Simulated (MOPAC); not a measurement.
# AM1 run of C2H6FGeN (SMILES C[N](C)[Ge][F]), part 2 of 2

MOPAC 23.2.5. Earlier steps stand in the parts before.

**3. The doublet cation: a single-point energy at AM1**

File input.mop:

```
DISP CHARGE=1 UHF 1SCF AM1 AUX(PRECISION=9) THREADS=1
C2H6FGeN

C -0.915694 1 0.645283 1 -0.219190 1
N 0.329585 1 0.035209 1 0.101960 1
C 0.355732 1 -1.383704 1 0.004850 1
Ge 1.790331 1 0.963565 1 0.597940 1
F 1.267454 1 2.566490 1 0.561754 1
H -1.222614 1 0.413228 1 -1.277613 1
H -0.840877 1 1.761333 1 -0.109574 1
H -1.736843 1 0.277140 1 0.457856 1
H 0.113365 1 -1.725423 1 -1.040656 1
H 1.375453 1 -1.766437 1 0.276704 1
H -0.398157 1 -1.853897 1 0.697080 1
```

Command:

```sh
$ mopac input.mop
```

input.out:

```text
MOPAC v23.2.5
AM1 CALCULATION RESULTS

 *  AM1        - The AM1 Hamiltonian to be used
 *  UHF        - UNRESTRICTED HARTREE-FOCK CALCULATION
 *
 *
 *
 *                 CHARGE ON SYSTEM = +1
 *
 *
 *
 *  1SCF       - DO 1 SCF AND THEN STOP
 *  THREADS=1  - MULTI-THREADING NOT USED
 *  AUX        - OUTPUT AUXILIARY INFORMATION
 *  DISP       - PRINT DISPERSION AND HYDROGEN BOND ENERGIES
DISP CHARGE=1 UHF 1SCF AM1 AUX(PRECISION=9) THREADS=1
 C2H6FGeN

   ATOM   CHEMICAL          X               Y               Z
  NUMBER   SYMBOL      (ANGSTROMS)     (ANGSTROMS)     (ANGSTROMS)

     1       C         -0.91569400  *   0.64528300  *  -0.21919000  *
     2       N          0.32958500  *   0.03520900  *   0.10196000  *
     3       C          0.35573200  *  -1.38370400  *   0.00485000  *
     4      Ge          1.79033100  *   0.96356500  *   0.59794000  *
     5       F          1.26745400  *   2.56649000  *   0.56175400  *
     6       H         -1.22261400  *   0.41322800  *  -1.27761300  *
     7       H         -0.84087700  *   1.76133300  *  -0.10957400  *
     8       H         -1.73684300  *   0.27714000  *   0.45785600  *
     9       H          0.11336500  *  -1.72542300  *  -1.04065600  *
    10       H          1.37545300  *  -1.76643700  *   0.27670400  *
    11       H         -0.39815700  *  -1.85389700  *   0.69708000  *

          CARTESIAN COORDINATES

    NO.       ATOM           X           Y           Z

     1         C         -0.9157      0.6453     -0.2192
     2         N          0.3296      0.0352      0.1020
     3         C          0.3557     -1.3837      0.0049
     4        Ge          1.7903      0.9636      0.5979
     5         F          1.2675      2.5665      0.5618
     6         H         -1.2226      0.4132     -1.2776
     7         H         -0.8409      1.7613     -0.1096
     8         H         -1.7368      0.2771      0.4579
     9         H          0.1134     -1.7254     -1.0407
    10         H          1.3755     -1.7664      0.2767
    11         H         -0.3982     -1.8539      0.6971

           Empirical Formula: C2 H6 N Ge F  =    11 atoms

      MOLECULAR POINT GROUP   :   Cs

          UHF CALCULATION, NO. OF ALPHA ELECTRONS =   15
                           NO. OF BETA  ELECTRONS =   14

 -------------------------------------------------------------------------------
 DISP CHARGE=1 UHF 1SCF AM1 AUX(PRECISION=9) THREADS=1
 C2H6FGeN

     1SCF WAS SPECIFIED, SO BFGS WAS NOT USED
     SCF FIELD WAS ACHIEVED

                              AM1 CALCULATION

          FINAL HEAT OF FORMATION =        121.36281 KCAL/MOL =     507.78202 KJ/MOL

          TOTAL ENERGY            =     -25508.00226 KCAL/MOL = ELECTRONIC ENERGY + CORE-CORE REPULSION
          ENERGY OF ATOMS         =      25629.36508 KCAL/MOL
                              SUM =        121.36281 KCAL/MOL
          DISPERSION ENERGY       =          0.00000 KCAL/MOL
                              SUM =        121.36281 KCAL/MOL = FINAL HEAT OF FORMATION

          TOTAL ENERGY            =      -1106.13167 EV
          ELECTRONIC ENERGY       =      -3271.87431 EV
          CORE-CORE REPULSION     =       2165.74264 EV
          COSMO AREA              =        131.63 SQUARE ANGSTROMS
          COSMO VOLUME            =        124.77 CUBIC ANGSTROMS

          IONIZATION POTENTIAL    =         14.204161 EV
          ALPHA SOMO LUMO (EV)    =        -14.204 -6.817
          BETA  SOMO LUMO (EV)    =        -15.562 -6.940
          NO. OF ALPHA ELECTRONS  =         15
          NO. OF BETA  ELECTRONS  =         14
          MOLECULAR WEIGHT        =        135.6645         POINT GROUP:  Cs

          MOLECULAR DIMENSIONS (Angstroms)

            Atom       Atom       Distance
            H    11    F     5     4.72572
            H    10    H     8     3.63872
            H     6   Ge     4     2.06441

          SCF CALCULATIONS        =          1

          WALL-CLOCK TIME         =      0.008 SECONDS
          COMPUTATION TIME        =      0.008 SECONDS

   ATOM   CHEMICAL          X               Y               Z
  NUMBER   SYMBOL      (ANGSTROMS)     (ANGSTROMS)     (ANGSTROMS)

     1       C         -0.91569400  *   0.64528300  *  -0.21919000  *
     2       N          0.32958500  *   0.03520900  *   0.10196000  *
     3       C          0.35573200  *  -1.38370400  *   0.00485000  *
     4      Ge          1.79033100  *   0.96356500  *   0.59794000  *
     5       F          1.26745400  *   2.56649000  *   0.56175400  *
     6       H         -1.22261400  *   0.41322800  *  -1.27761300  *
     7       H         -0.84087700  *   1.76133300  *  -0.10957400  *
     8       H         -1.73684300  *   0.27714000  *   0.45785600  *
     9       H          0.11336500  *  -1.72542300  *  -1.04065600  *
    10       H          1.37545300  *  -1.76643700  *   0.27670400  *
    11       H         -0.39815700  *  -1.85389700  *   0.69708000  *

                             CARTESIAN COORDINATES

   1    C       -0.915694000     0.645283000    -0.219190000
   2    N        0.329585000     0.035209000     0.101960000
   3    C        0.355732000    -1.383704000     0.004850000
   4   Ge        1.790331000     0.963565000     0.597940000
   5    F        1.267454000     2.566490000     0.561754000
   6    H       -1.222614000     0.413228000    -1.277613000
   7    H       -0.840877000     1.761333000    -0.109574000
   8    H       -1.736843000     0.277140000     0.457856000
   9    H        0.113365000    -1.725423000    -1.040656000
  10    H        1.375453000    -1.766437000     0.276704000
  11    H       -0.398157000    -1.853897000     0.697080000

           Empirical Formula: C2 H6 N Ge F  =    11 atoms

      MOLECULAR POINT GROUP   :   Cs

          ALPHA EIGENVALUES
 -52.31700 -42.54245 -33.56368 -28.52156 -22.54695 -21.34566 -20.56165 -20.21765
 -19.58959 -19.51580 -17.72777 -17.58367 -17.41748 -16.46146 -14.20416  -6.81686
  -5.00574  -3.63282  -1.51544  -0.70321  -0.50185  -0.22046  -0.21831  -0.09882
   0.10236   0.42018

           BETA EIGENVALUES
 -52.06286 -43.05136 -33.55599 -29.00089 -22.55249 -21.42994 -21.28726 -20.20433
 -19.17750 -19.12960 -17.87324 -17.58092 -17.44138 -15.56156  -6.93980  -6.40907
  -4.76728  -3.14927  -1.64638  -0.72703  -0.53653  -0.33182  -0.28335  -0.13619
   0.07052   0.29859

              NET ATOMIC CHARGES AND DIPOLE CONTRIBUTIONS

  ATOM NO.   TYPE          CHARGE      No. of ELECS.   s-Pop       p-Pop
    1          C          -0.164691        4.1647     1.23541     2.92928
    2          N          -0.408505        5.4085     1.56058     3.84792
    3          C          -0.154503        4.1545     1.23440     2.92011
    4         Ge           1.322825        2.6772     0.91708     1.76009
    5          F          -0.395820        7.3958     1.90047     5.49535
    6          H           0.140437        0.8596     0.85956
    7          H           0.131257        0.8687     0.86874
    8          H           0.140465        0.8595     0.85954
    9          H           0.141946        0.8581     0.85805
   10          H           0.104583        0.8954     0.89542
   11          H           0.142006        0.8580     0.85799
 DIPOLE           X         Y         Z       TOTAL
 POINT-CHG.     1.467    -3.865     0.145     4.136
 HYBRID        -1.187     0.351    -0.322     1.279
 SUM            0.280    -3.513    -0.177     3.529

          ATOMIC ORBITAL ELECTRON POPULATIONS

     Atom    s        px        py        pz
    1  C   1.23541   0.85823   1.01344   1.05761
    2  N   1.56058   1.23728   1.15947   1.45117
    3  C   1.23440   1.05274   0.79260   1.07477
    4 Ge   0.91708   0.60689   0.49088   0.66232
    5  F   1.90047   1.90196   1.68304   1.91035
    6  H   0.85956
    7  H   0.86874
    8  H   0.85954
    9  H   0.85805
   10  H   0.89542
   11  H   0.85799

                    (SZ)    =    0.500000
                    (S**2)  =    1.036590

          ATOMIC ORBITAL SPIN POPULATIONS

    Atom   Total    s     px     py     pz
         Atomic
    1  C  0.0377  0.005  0.016  0.011  0.006
    2  N -0.4554 -0.019 -0.057 -0.026 -0.353
    3  C  0.0412  0.007  0.009  0.017  0.007
    4 Ge  1.4349  0.689  0.282  0.066  0.399
    5  F  0.0456  0.007  0.018 -0.019  0.040
    6  H -0.0260 -0.026
    7  H -0.0009 -0.001
    8  H -0.0257 -0.026
    9  H -0.0252 -0.025
   10  H -0.0011 -0.001
   11  H -0.0251 -0.025

 *                    *
 * JOB ENDED NORMALLY *
 *                    *

 TOTAL JOB TIME:             0.01 SECONDS

 == MOPAC DONE ==
```

It took 0.04 s on 1 thread of Intel Xeon 6975P-C (Granite Rapids), shared host.

**4. What came out**

The summary covers parts 1 to 2.

At AM1:

| quantity | value |
| --- | --- |
| run 2, AM1: heat of formation | -57.2 kcal/mol |
| run 2, AM1: lowest harmonic wavenumber | 91 cm⁻¹ |
| run 2, AM1: highest harmonic wavenumber | 3087 cm⁻¹ |
| run 2, AM1: zero-point energy | 220.4 kJ/mol |
| doublet cation: total energy | -40.64959 Eh |
| doublet cation: HOMO energy (over α and β) | -14.20 eV |
| doublet cation: LUMO energy (over α and β) | -6.94 eV |
| doublet cation: heat of formation | 121.4 kcal/mol |
| doublet cation: ⟨S²⟩ | 1.037 |
| vertical ionisation energy (to the doublet cation) | 7.745 eV |

**Reading.** The vertical ionisation energy comes to 7.75 eV (179 kcal/mol). All 27 modes (run 2, AM1) are real, so the shape is a minimum at this level. ⟨S²⟩ (doublet cation) is 1.04 where a pure doublet has 0.75: the reference is spin-contaminated.
